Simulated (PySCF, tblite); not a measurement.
# C₂H₄BGe−: diradical character, part 3 of 4

tblite 0.8.0 and PySCF 2.14.0. Atoms count from 0. Earlier steps stand in the parts before.

## (16) Diradical character: CASSCF and SC-NEVPT2/def2-SVP (6,6), geometry of multiplicity 1

Job settings and geometry (Å):

```
{"job": {"kind": "cas", "basis": "def2-SVP", "active": "natural", "max": 6, "thr": 0.006, "orbitals": "low"}, "charge": -1, "high_spin_multiplicity": 3}
B      0.243591    -0.104169     0.012579
C      1.648577    -0.383762     0.166226
C      2.871344    -0.639100     0.296687
Ge    -1.654293     0.368171    -0.149194
H      3.920075    -0.830525     0.406537
H     -1.992461     1.663316    -0.976528
H     -2.584791    -0.696560    -0.840094
H     -2.433827     0.641352     1.190256
```

Level: CASSCF and SC-NEVPT2/def2-SVP spin states, gas phase.

Log:

```text
start orbitals: natural orbitals of the high-spin HF determinant (converged)
active space: 6 electrons in 6 orbitals, 24 closed; orbitals optimised for multiplicities 1
macro   0  E = -2177.6792040227  dE =  0.000e+00  |g| = 7.252e-02
macro   1  E = -2177.6814989018  dE = -2.295e-03  |g| = 2.740e-02
macro   2  E = -2177.6819676268  dE = -4.687e-04  |g| = 9.739e-03
macro   3  E = -2177.6819937791  dE = -2.615e-05  |g| = 4.663e-03
macro   4  E = -2177.6819999377  dE = -6.159e-06  |g| = 2.958e-03
macro   5  E = -2177.6820003402  dE = -4.025e-07  |g| = 1.181e-03
macro   6  E = -2177.6820004068  dE = -6.651e-08  |g| = 2.055e-04
CASSCF converged, mean energy = -2177.6820004068
2S+1 = 3  root 0  E(CAS) = -2177.71003092  E(NEVPT2) = -2178.20548553  occupations 1.935 1.935 1.004 1.004 0.061 0.061
2S+1 = 3  root 1  E(CAS) = -2177.53805913  E(NEVPT2) = -2178.05045879  occupations 1.598 1.595 1.181 1.179 0.224 0.223
2S+1 = 1  root 0  E(CAS) = -2177.68200041  E(NEVPT2) = -2178.17948440  occupations 1.938 1.938 1.009 1.002 0.056 0.056
2S+1 = 1  root 1  E(CAS) = -2177.68174169  E(NEVPT2) = -2178.17938378  occupations 1.938 1.938 1.007 1.005 0.056 0.056
2S+1 = 1  root 2  E(CAS) = -2177.65549209  E(NEVPT2) = -2178.15878107  occupations 1.940 1.939 1.012 1.005 0.052 0.052
D(spin-spin) = 0.2687 cm-1, E/D = 0.001
D(spin-orbit) = 0.0957 cm-1, D(total) = 0.3639 cm-1, E/D = 0.001
```

Wall time 2.1 s (1 thread of Arm Neoverse V2, shared host); peak memory 0.4 GiB.

J and the spin gap of this run are not to be taken as properties: the orbitals were optimised for multiplicity 1 alone, so the other state lies too high.

## (17) Diradical character: HF/def2-SVP, geometry of multiplicity 1

The job, as its differences from that of step 16:

```diff
@@ -1,2 +1,2 @@
-{"job": {"kind": "cas", "basis": "def2-SVP", "active": "natural", "max": 6, "thr": 0.006, "orbitals": "low"}, "charge": -1, "high_spin_multiplicity": 3}
+{"job": {"kind": "bs", "xc": "HF", "basis": "def2-SVP", "rks": true, "grid": 1}, "charge": -1, "high_spin_multiplicity": 3}
 B      0.243591    -0.104169     0.012579
```

Level: HF/def2-SVP high-spin, broken-symmetry and restricted single points, gas phase.

Log:

```text
high-spin state, multiplicity 3
final grid: 68152 points
cycle   1  E = -2177.5677504709  dE = -2.702e-01  |g| = 2.762e-01  |ddm| = 2.213e+00
cycle   2  E = -2177.6371565825  dE = -6.941e-02  |g| = 1.382e-01  |ddm| = 5.066e-01
cycle   3  E = -2177.6517251837  dE = -1.457e-02  |g| = 6.737e-02  |ddm| = 2.241e-01
cycle   4  E = -2177.6585102951  dE = -6.785e-03  |g| = 3.311e-02  |ddm| = 1.490e-01
cycle   5  E = -2177.6610570443  dE = -2.547e-03  |g| = 2.371e-02  |ddm| = 8.034e-02
cycle   6  E = -2177.6630150292  dE = -1.958e-03  |g| = 1.282e-02  |ddm| = 9.083e-02
cycle   7  E = -2177.6637119612  dE = -6.969e-04  |g| = 8.487e-03  |ddm| = 5.003e-02
cycle   8  E = -2177.6640537718  dE = -3.418e-04  |g| = 3.860e-03  |ddm| = 4.317e-02
cycle   9  E = -2177.6641248508  dE = -7.108e-05  |g| = 1.306e-03  |ddm| = 2.387e-02
cycle  10  E = -2177.6641289893  dE = -4.138e-06  |g| = 5.508e-04  |ddm| = 5.345e-03
cycle  11  E = -2177.6641295929  dE = -6.037e-07  |g| = 1.773e-04  |ddm| = 2.226e-03
cycle  12  E = -2177.6641296564  dE = -6.349e-08  |g| = 5.297e-05  |ddm| = 7.131e-04
cycle  13  E = -2177.6641296622  dE = -5.732e-09  |g| = 1.729e-05  |ddm| = 2.334e-04
converged SCF energy = -2177.6641296622

broken-symmetry state, M_S = 0, start: spins of the second site flipped
final grid: 32848 points
cycle   1  E = -2177.6320259326  dE = -1.286e-02  |g| = 4.280e-02  |ddm| = 1.317e-01
cycle   2  E = -2177.6350652127  dE = -3.039e-03  |g| = 2.470e-02  |ddm| = 6.816e-02
cycle   3  E = -2177.6362839217  dE = -1.219e-03  |g| = 1.680e-02  |ddm| = 4.746e-02
cycle   4  E = -2177.6368744889  dE = -5.906e-04  |g| = 7.593e-03  |ddm| = 3.805e-02
cycle   5  E = -2177.6370676340  dE = -1.931e-04  |g| = 4.015e-03  |ddm| = 2.313e-02
cycle   6  E = -2177.6371415811  dE = -7.395e-05  |g| = 2.152e-03  |ddm| = 1.603e-02
cycle   7  E = -2177.6371680565  dE = -2.648e-05  |g| = 6.122e-04  |ddm| = 1.389e-02
cycle   8  E = -2177.6371693531  dE = -1.297e-06  |g| = 2.510e-04  |ddm| = 3.009e-03
cycle   9  E = -2177.6371694902  dE = -1.371e-07  |g| = 8.023e-05  |ddm| = 1.148e-03
cycle  10  E = -2177.6371695033  dE = -1.317e-08  |g| = 4.076e-05  |ddm| = 2.873e-04
cycle  11  E = -2177.6371695075  dE = -4.160e-09  |g| = 2.277e-05  |ddm| = 1.734e-04
converged SCF energy = -2177.6371695075

<S^2> high spin = 2.2959, broken symmetry = 1.1015
E(HS) - E(BS) = -5917.07 cm-1
J_noodleman = 5917.07 cm-1
J_unprojected = 2958.53 cm-1
J_yamaguchi = 4953.92 cm-1

restricted closed-shell singlet
final grid: 32848 points
cycle   1  E = -2177.6026235570  dE = -8.237e-03  |g| = 4.191e-02  |ddm| = 2.175e-01
cycle   2  E = -2177.6040048410  dE = -1.381e-03  |g| = 2.106e-02  |ddm| = 8.683e-02
cycle   3  E = -2177.6043281593  dE = -3.233e-04  |g| = 1.377e-02  |ddm| = 4.183e-02
cycle   4  E = -2177.6044718634  dE = -1.437e-04  |g| = 3.124e-03  |ddm| = 3.308e-02
cycle   5  E = -2177.6044819127  dE = -1.005e-05  |g| = 1.245e-03  |ddm| = 7.775e-03
cycle   6  E = -2177.6044838694  dE = -1.957e-06  |g| = 5.267e-04  |ddm| = 3.519e-03
cycle   7  E = -2177.6044842782  dE = -4.088e-07  |g| = 2.898e-04  |ddm| = 1.508e-03
cycle   8  E = -2177.6044844432  dE = -1.650e-07  |g| = 9.522e-05  |ddm| = 1.343e-03
cycle   9  E = -2177.6044844653  dE = -2.217e-08  |g| = 3.141e-05  |ddm| = 6.329e-04
cycle  10  E = -2177.6044844674  dE = -2.048e-09  |g| = 2.248e-05  |ddm| = 1.201e-04
converged SCF energy = -2177.6044844674
```

It took 1.6 s on 1 thread of Arm Neoverse V2, shared host; peak memory 0.4 GiB.

The high-spin determinant is itself spin-contaminated (⟨S²⟩ 2.30 against 2.00), which the projection doesn't allow for.

In short:

| quantity | value |
| --- | --- |
| J (Yamaguchi) | 4954 cm⁻¹ |
| low less high spin, projected | 32.5 kcal/mol |
| closed shell less high spin (no spin gap: the broken-symmetry state lies far lower) | 37.4 kcal/mol |

## (18) Diradical character: BHandHLYP/def2-SVP, geometry of multiplicity 1

The job, as its differences from that of step 17:

```diff
@@ -1,2 +1,2 @@
-{"job": {"kind": "bs", "xc": "HF", "basis": "def2-SVP", "rks": true, "grid": 1}, "charge": -1, "high_spin_multiplicity": 3}
+{"job": {"kind": "bs", "xc": "BHandHLYP", "basis": "def2-SVP", "rks": true, "grid": 1}, "charge": -1, "high_spin_multiplicity": 3}
 B      0.243591    -0.104169     0.012579
```

Level: BHandHLYP/def2-SVP high-spin, broken-symmetry and restricted single points, gas phase.

Log:

```text
high-spin state, multiplicity 3
final grid: 32848 points
cycle   1  E = -2179.9271291151  dE = -1.460e-02  |g| = 6.940e-02  |ddm| = 4.528e-01
cycle   2  E = -2179.9294803143  dE = -2.351e-03  |g| = 5.187e-02  |ddm| = 1.248e-01
cycle   3  E = -2179.9304955640  dE = -1.015e-03  |g| = 1.458e-02  |ddm| = 4.075e-02
cycle   4  E = -2179.9310624609  dE = -5.669e-04  |g| = 8.247e-03  |ddm| = 4.753e-02
cycle   5  E = -2179.9312171572  dE = -1.547e-04  |g| = 3.064e-03  |ddm| = 2.633e-02
cycle   6  E = -2179.9312390182  dE = -2.186e-05  |g| = 1.994e-03  |ddm| = 9.312e-03
cycle   7  E = -2179.9312460336  dE = -7.015e-06  |g| = 8.232e-04  |ddm| = 6.317e-03
cycle   8  E = -2179.9312474350  dE = -1.401e-06  |g| = 3.860e-04  |ddm| = 2.431e-03
cycle   9  E = -2179.9312477168  dE = -2.818e-07  |g| = 1.098e-04  |ddm| = 1.510e-03
cycle  10  E = -2179.9312477300  dE = -1.320e-08  |g| = 3.860e-05  |ddm| = 2.648e-04
cycle  11  E = -2179.9312477318  dE = -1.813e-09  |g| = 7.202e-06  |ddm| = 1.190e-04
converged SCF energy = -2179.9312477318

broken-symmetry state, M_S = 0, start: spins of the second site flipped
final grid: 32848 points
cycle   1  E = -2179.9196973617  dE = -4.705e-03  |g| = 2.107e-02  |ddm| = 9.616e-02
cycle   2  E = -2179.9203449919  dE = -6.476e-04  |g| = 1.755e-02  |ddm| = 4.585e-02
cycle   3  E = -2179.9205661180  dE = -2.211e-04  |g| = 1.027e-02  |ddm| = 2.495e-02
cycle   4  E = -2179.9207304489  dE = -1.643e-04  |g| = 3.495e-03  |ddm| = 2.072e-02
cycle   5  E = -2179.9207519918  dE = -2.154e-05  |g| = 1.436e-03  |ddm| = 8.359e-03
cycle   6  E = -2179.9207581838  dE = -6.192e-06  |g| = 6.086e-04  |ddm| = 5.443e-03
cycle   7  E = -2179.9207588854  dE = -7.016e-07  |g| = 2.361e-04  |ddm| = 1.558e-03
cycle   8  E = -2179.9207590798  dE = -1.945e-07  |g| = 6.786e-05  |ddm| = 1.340e-03
cycle   9  E = -2179.9207590841  dE = -4.211e-09  |g| = 2.565e-05  |ddm| = 1.327e-04
converged SCF energy = -2179.9207590841

<S^2> high spin = 2.0741, broken symmetry = 1.0320
E(HS) - E(BS) = -2301.99 cm-1
J_noodleman = 2301.99 cm-1
J_unprojected = 1151.00 cm-1
J_yamaguchi = 2208.79 cm-1

restricted closed-shell singlet
final grid: 32848 points
cycle   1  E = -2179.8975180038  dE = -2.606e-03  |g| = 2.440e-02  |ddm| = 1.978e-01
cycle   2  E = -2179.8976365657  dE = -1.186e-04  |g| = 2.678e-02  |ddm| = 6.692e-02
cycle   3  E = -2179.8978650278  dE = -2.285e-04  |g| = 7.640e-03  |ddm| = 3.568e-02
cycle   4  E = -2179.8978889312  dE = -2.390e-05  |g| = 2.767e-03  |ddm| = 1.283e-02
cycle   5  E = -2179.8978935056  dE = -4.574e-06  |g| = 5.960e-04  |ddm| = 6.261e-03
cycle   6  E = -2179.8978936616  dE = -1.560e-07  |g| = 2.490e-04  |ddm| = 9.846e-04
cycle   7  E = -2179.8978937113  dE = -4.968e-08  |g| = 6.970e-05  |ddm| = 6.425e-04
cycle   8  E = -2179.8978937173  dE = -5.994e-09  |g| = 3.466e-05  |ddm| = 2.951e-04
converged SCF energy = -2179.8978937173
```

Wall time 5.1 s (1 thread of Arm Neoverse V2, shared host); peak memory 0.4 GiB.

In short:

| quantity | value |
| --- | --- |
| J (Yamaguchi) | 2209 cm⁻¹ |
| low less high spin, projected | 13.1 kcal/mol |
| closed shell less high spin (no spin gap: the broken-symmetry state lies far lower) | 20.9 kcal/mol |

## (19) Diradical character: TPSS/def2-SVP, geometry of multiplicity 1

The job, as its differences from that of step 18:

```diff
@@ -1,2 +1,2 @@
-{"job": {"kind": "bs", "xc": "BHandHLYP", "basis": "def2-SVP", "rks": true, "grid": 1}, "charge": -1, "high_spin_multiplicity": 3}
+{"job": {"kind": "bs", "xc": "TPSS", "basis": "def2-SVP", "rks": true, "grid": 2}, "charge": -1, "high_spin_multiplicity": 3}
 B      0.243591    -0.104169     0.012579
```

With the program's defaults for keys left out, this is: TPSS/def2-SVP high-spin, broken-symmetry and restricted single points, gas phase.

Log:

```text
high-spin state, multiplicity 3
final grid: 68152 points
cycle   1  E = -2180.0230742202  dE = -3.322e-02  |g| = 1.902e-01  |ddm| = 7.233e-01
cycle   2  E = -2180.0214498841  dE =  1.624e-03  |g| = 2.182e-01  |ddm| = 2.544e-01
cycle   3  E = -2180.0314550459  dE = -1.001e-02  |g| = 3.638e-02  |ddm| = 1.810e-01
cycle   4  E = -2180.0324254271  dE = -9.704e-04  |g| = 1.598e-02  |ddm| = 7.686e-02
cycle   5  E = -2180.0325707627  dE = -1.453e-04  |g| = 1.682e-02  |ddm| = 3.380e-02
cycle   6  E = -2180.0327478148  dE = -1.771e-04  |g| = 6.634e-03  |ddm| = 2.419e-02
cycle   7  E = -2180.0327758117  dE = -2.800e-05  |g| = 1.026e-03  |ddm| = 9.029e-03
cycle   8  E = -2180.0327767049  dE = -8.932e-07  |g| = 2.943e-04  |ddm| = 2.406e-03
cycle   9  E = -2180.0327768005  dE = -9.552e-08  |g| = 1.537e-04  |ddm| = 1.144e-03
cycle  10  E = -2180.0327768176  dE = -1.713e-08  |g| = 7.791e-05  |ddm| = 5.366e-04
cycle  11  E = -2180.0327768237  dE = -6.123e-09  |g| = 9.087e-06  |ddm| = 2.140e-04
converged SCF energy = -2180.0327768237

broken-symmetry state, M_S = 0, start: spins of the second site flipped
final grid: 68152 points
cycle   1  E = -2180.0215843729  dE = -2.313e-03  |g| = 1.264e-02  |ddm| = 9.890e-02
cycle   2  E = -2180.0211439732  dE =  4.404e-04  |g| = 3.132e-02  |ddm| = 5.182e-02
cycle   3  E = -2180.0217365103  dE = -5.925e-04  |g| = 5.379e-03  |ddm| = 3.385e-02
cycle   4  E = -2180.0217460558  dE = -9.545e-06  |g| = 4.260e-03  |ddm| = 1.647e-02
cycle   5  E = -2180.0217602944  dE = -1.424e-05  |g| = 1.673e-03  |ddm| = 9.689e-03
cycle   6  E = -2180.0217620157  dE = -1.721e-06  |g| = 3.118e-04  |ddm| = 2.283e-03
cycle   7  E = -2180.0217620878  dE = -7.217e-08  |g| = 1.313e-04  |ddm| = 6.669e-04
cycle   8  E = -2180.0217620948  dE = -6.933e-09  |g| = 3.999e-05  |ddm| = 1.475e-04
converged SCF energy = -2180.0217620948

<S^2> high spin = 2.0309, broken symmetry = 1.0091
E(HS) - E(BS) = -2417.45 cm-1
J_noodleman = 2417.45 cm-1
J_unprojected = 1208.73 cm-1
J_yamaguchi = 2365.75 cm-1

restricted closed-shell singlet
final grid: 68152 points
cycle   1  E = -2179.9962524313  dE =  8.860e-04  |g| = 7.796e-02  |ddm| = 2.138e+00
cycle   2  E = -2179.9927387037  dE =  3.514e-03  |g| = 1.219e-01  |ddm| = 2.196e+00
cycle   3  E = -2179.9972134474  dE = -4.475e-03  |g| = 6.936e-02  |ddm| = 2.077e-01
cycle   4  E = -2179.9981159496  dE = -9.025e-04  |g| = 4.456e-02  |ddm| = 2.183e+00
cycle   5  E = -2179.9984560607  dE = -3.401e-04  |g| = 3.457e-02  |ddm| = 2.189e+00
cycle   6  E = -2179.9983608727  dE =  9.519e-05  |g| = 3.590e-02  |ddm| = 2.183e+00
cycle   7  E = -2179.9983248897  dE =  3.598e-05  |g| = 3.524e-02  |ddm| = 1.409e+00
cycle   8  E = -2179.9983576425  dE = -3.275e-05  |g| = 3.424e-02  |ddm| = 2.183e+00
cycle   9  E = -2179.9984792260  dE = -1.216e-04  |g| = 3.256e-02  |ddm| = 1.831e+00
cycle  10  E = -2179.9984510182  dE =  2.821e-05  |g| = 3.298e-02  |ddm| = 2.096e+00
cycle  11  E = -2179.9984737805  dE = -2.276e-05  |g| = 3.224e-02  |ddm| = 1.095e-01
cycle  12  E = -2179.9984607512  dE =  1.303e-05  |g| = 3.422e-02  |ddm| = 2.180e+00
cycle  13  E = -2179.9984833026  dE = -2.255e-05  |g| = 3.341e-02  |ddm| = 3.398e-02
cycle  14  E = -2179.9984863603  dE = -3.058e-06  |g| = 3.330e-02  |ddm| = 7.880e-03
cycle  15  E = -2179.9983134232  dE =  1.729e-04  |g| = 3.751e-02  |ddm| = 2.182e+00
cycle  16  E = -2179.9983922583  dE = -7.884e-05  |g| = 3.501e-02  |ddm| = 4.409e-02
cycle  17  E = -2179.9983842397  dE =  8.019e-06  |g| = 3.522e-02  |ddm| = 6.450e-02
cycle  18  E = -2179.9980503081  dE =  3.339e-04  |g| = 4.592e-02  |ddm| = 2.179e+00
cycle  19  E = -2179.9984625097  dE = -4.122e-04  |g| = 3.415e-02  |ddm| = 1.705e-01
cycle  20  E = -2179.9983753393  dE =  8.717e-05  |g| = 3.547e-02  |ddm| = 2.157e+00
cycle  21  E = -2179.9984695051  dE = -9.417e-05  |g| = 3.397e-02  |ddm| = 2.165e+00
cycle  22  E = -2179.9984698780  dE = -3.729e-07  |g| = 3.371e-02  |ddm| = 2.048e-01
cycle  23  E = -2179.9984791903  dE = -9.312e-06  |g| = 3.343e-02  |ddm| = 8.366e-03
cycle  24  E = -2179.9983607836  dE =  1.184e-04  |g| = 3.601e-02  |ddm| = 2.180e+00
cycle  25  E = -2179.9982140042  dE =  1.468e-04  |g| = 4.043e-02  |ddm| = 1.061e-01
cycle  26  E = -2179.9983129555  dE = -9.895e-05  |g| = 3.751e-02  |ddm| = 6.905e-03
cycle  27  E = -2179.9977556250  dE =  5.573e-04  |g| = 5.280e-02  |ddm| = 2.184e+00
cycle  28  E = -2179.9983558076  dE = -6.002e-04  |g| = 3.766e-02  |ddm| = 5.399e-02
cycle  29  E = -2179.9972716680  dE =  1.084e-03  |g| = 6.168e-02  |ddm| = 2.182e+00
cycle  30  E = -2179.9981671593  dE = -8.955e-04  |g| = 4.186e-02  |ddm| = 5.243e-02
cycle  31  E = -2179.9983810783  dE = -2.139e-04  |g| = 3.542e-02  |ddm| = 2.235e-02
cycle  32  E = -2179.9973306639  dE =  1.050e-03  |g| = 6.121e-02  |ddm| = 2.181e+00
cycle  33  E = -2179.9966788577  dE =  6.518e-04  |g| = 7.238e-02  |ddm| = 3.020e-02
cycle  34  E = -2179.9976261595  dE = -9.473e-04  |g| = 5.544e-02  |ddm| = 4.827e-02
cycle  35  E = -2179.9983195918  dE = -6.934e-04  |g| = 3.861e-02  |ddm| = 5.321e-02
SCF not converged, last energy = -2179.9983195918
restart with level shift 0.3
final grid: 68152 points
cycle   1  E = -2179.9985576505  dE = -1.419e-03  |g| = 1.785e-02  |ddm| = 1.237e-01
cycle   2  E = -2179.9988342331  dE = -2.766e-04  |g| = 1.155e-02  |ddm| = 6.296e-02
cycle   3  E = -2179.9989320875  dE = -9.785e-05  |g| = 5.663e-03  |ddm| = 4.100e-02
cycle   4  E = -2179.9989608152  dE = -2.873e-05  |g| = 3.200e-03  |ddm| = 2.497e-02
cycle   5  E = -2179.9989712709  dE = -1.046e-05  |g| = 1.528e-03  |ddm| = 1.466e-02
cycle   6  E = -2179.9989745502  dE = -3.279e-06  |g| = 9.458e-04  |ddm| = 8.861e-03
cycle   7  E = -2179.9989757882  dE = -1.238e-06  |g| = 5.494e-04  |ddm| = 5.683e-03
cycle   8  E = -2179.9989762388  dE = -4.506e-07  |g| = 3.526e-04  |ddm| = 3.562e-03
cycle   9  E = -2179.9989764034  dE = -1.646e-07  |g| = 2.212e-04  |ddm| = 2.170e-03
cycle  10  E = -2179.9989764693  dE = -6.584e-08  |g| = 1.456e-04  |ddm| = 1.378e-03
cycle  11  E = -2179.9989764965  dE = -2.723e-08  |g| = 8.940e-05  |ddm| = 8.783e-04
cycle  12  E = -2179.9989765075  dE = -1.101e-08  |g| = 6.107e-05  |ddm| = 5.749e-04
cycle  13  E = -2179.9989765124  dE = -4.907e-09  |g| = 4.382e-05  |ddm| = 3.845e-04
level shift removed, Fock matrix diagonalised once more
converged SCF energy = -2179.9989765124
```

It took 32 s on 1 thread of Arm Neoverse V2, shared host; peak memory 0.4 GiB.

From this job:

| quantity | value |
| --- | --- |
| J (Yamaguchi) | 2366 cm⁻¹ |
| low less high spin, projected | 13.7 kcal/mol |
| closed shell less high spin (no spin gap: the broken-symmetry state lies far lower) | 21.2 kcal/mol |

## (20) Diradical character: CASSCF and SC-NEVPT2/3-21G (2,2), geometry of multiplicity 1

The job, as its differences from that of step 19:

```diff
@@ -1,2 +1,2 @@
-{"job": {"kind": "bs", "xc": "TPSS", "basis": "def2-SVP", "rks": true, "grid": 2}, "charge": -1, "high_spin_multiplicity": 3}
+{"job": {"kind": "cas", "basis": "3-21G", "active": "natural", "max": 6, "xc": "LDA", "x2c": false, "thr": 0.05}, "charge": -1, "high_spin_multiplicity": 3}
 B      0.243591    -0.104169     0.012579
```

With the program's defaults for keys left out, this is: CASSCF and SC-NEVPT2/3-21G spin states, gas phase.

Log:

```text
start orbitals: natural orbitals of the high-spin LDA determinant (converged)
active space: 2 electrons in 2 orbitals, 26 closed; orbitals optimised for multiplicities 3 1
macro   0  E = -2167.3111676964  dE =  0.000e+00  |g| = 1.029e+00
macro   1  E = -2167.3521723449  dE = -4.100e-02  |g| = 1.352e-01
macro   2  E = -2167.3553521087  dE = -3.180e-03  |g| = 7.222e-02
macro   3  E = -2167.3561338615  dE = -7.818e-04  |g| = 4.676e-02
macro   4  E = -2167.3565153518  dE = -3.815e-04  |g| = 2.154e-02
macro   5  E = -2167.3565953311  dE = -7.998e-05  |g| = 1.127e-02
macro   6  E = -2167.3566051600  dE = -9.829e-06  |g| = 2.322e-03
macro   7  E = -2167.3566056460  dE = -4.860e-07  |g| = 4.640e-04
macro   8  E = -2167.3566056735  dE = -2.747e-08  |g| = 1.317e-04
CASSCF converged, mean energy = -2167.3566056735
2S+1 = 3  root 0  E(CAS) = -2167.37078909  E(NEVPT2) = -2167.65576804  occupations 1.000 1.000
2S+1 = 1  root 0  E(CAS) = -2167.34242226  E(NEVPT2) = -2167.62370542  occupations 1.001 0.999
2S+1 = 1  root 1  E(CAS) = -2167.34233282  E(NEVPT2) = -2167.62364854  occupations 1.001 0.999
2S+1 = 1  root 2  E(CAS) = -2167.31396596  E(NEVPT2) = -2167.60432243  occupations 1.001 0.999
D(spin-spin) = 0.1971 cm-1, E/D = 0.001
D(spin-orbit) = 0.0513 cm-1, D(total) = 0.2481 cm-1, E/D = 0.001
```

It took 2.8 s on 1 thread of Arm Neoverse V2, shared host; peak memory 0.4 GiB.

J and the spin gap of this run are not to be taken as properties: the basis is very small.

## (21) Diradical character: CASSCF and SC-NEVPT2/def2-SVP (6,6), geometry of multiplicity 1

The job, as its differences from that of step 20:

```diff
@@ -1,2 +1,2 @@
-{"job": {"kind": "cas", "basis": "3-21G", "active": "natural", "max": 6, "xc": "LDA", "x2c": false, "thr": 0.05}, "charge": -1, "high_spin_multiplicity": 3}
+{"job": {"kind": "cas", "basis": "def2-SVP", "active": "natural", "max": 8, "conv": 0.003}, "charge": -1, "high_spin_multiplicity": 3}
 B      0.243591    -0.104169     0.012579
```

Method: CASSCF and SC-NEVPT2/def2-SVP spin states, gas phase.

Log:

```text
start orbitals: natural orbitals of the high-spin HF determinant (converged)
active space: 6 electrons in 6 orbitals, 24 closed; orbitals optimised for multiplicities 3 1
macro   0  E = -2177.6937478281  dE =  0.000e+00  |g| = 6.770e-02
macro   1  E = -2177.6957689288  dE = -2.021e-03  |g| = 2.417e-02
macro   2  E = -2177.6961315190  dE = -3.626e-04  |g| = 7.971e-03
macro   3  E = -2177.6961504258  dE = -1.891e-05  |g| = 3.337e-03
macro   4  E = -2177.6961550920  dE = -4.666e-06  |g| = 1.739e-03
CASSCF converged, mean energy = -2177.6961550920
2S+1 = 3  root 0  E(CAS) = -2177.71045065  E(NEVPT2) = -2178.20544834  occupations 1.935 1.935 1.003 1.003 0.061 0.061
2S+1 = 3  root 1  E(CAS) = -2177.53787415  E(NEVPT2) = -2178.05001680  occupations 1.597 1.595 1.182 1.180 0.223 0.223
2S+1 = 1  root 0  E(CAS) = -2177.68185954  E(NEVPT2) = -2178.17916353  occupations 1.938 1.938 1.009 1.002 0.056 0.056
2S+1 = 1  root 1  E(CAS) = -2177.68164921  E(NEVPT2) = -2178.17907792  occupations 1.938 1.938 1.007 1.005 0.056 0.056
2S+1 = 1  root 2  E(CAS) = -2177.65488765  E(NEVPT2) = -2178.15833801  occupations 1.940 1.939 1.012 1.005 0.052 0.052
D(spin-spin) = 0.2787 cm-1, E/D = 0.001
D(spin-orbit) = 0.0897 cm-1, D(total) = 0.3679 cm-1, E/D = 0.001
```

Wall time 3.2 s (1 thread of Arm Neoverse V2, shared host); peak memory 0.4 GiB.

In short:

| quantity | value |
| --- | --- |
| J (CASSCF) | 3138 cm⁻¹ |
| J (NEVPT2) | 2884 cm⁻¹ |
| low less high spin (NEVPT2) | 16.5 kcal/mol |
| diradical index y0 | 1.00 |
| zero-field D | 0.368 cm⁻¹ |

(Part 3 of 4 ends here.)
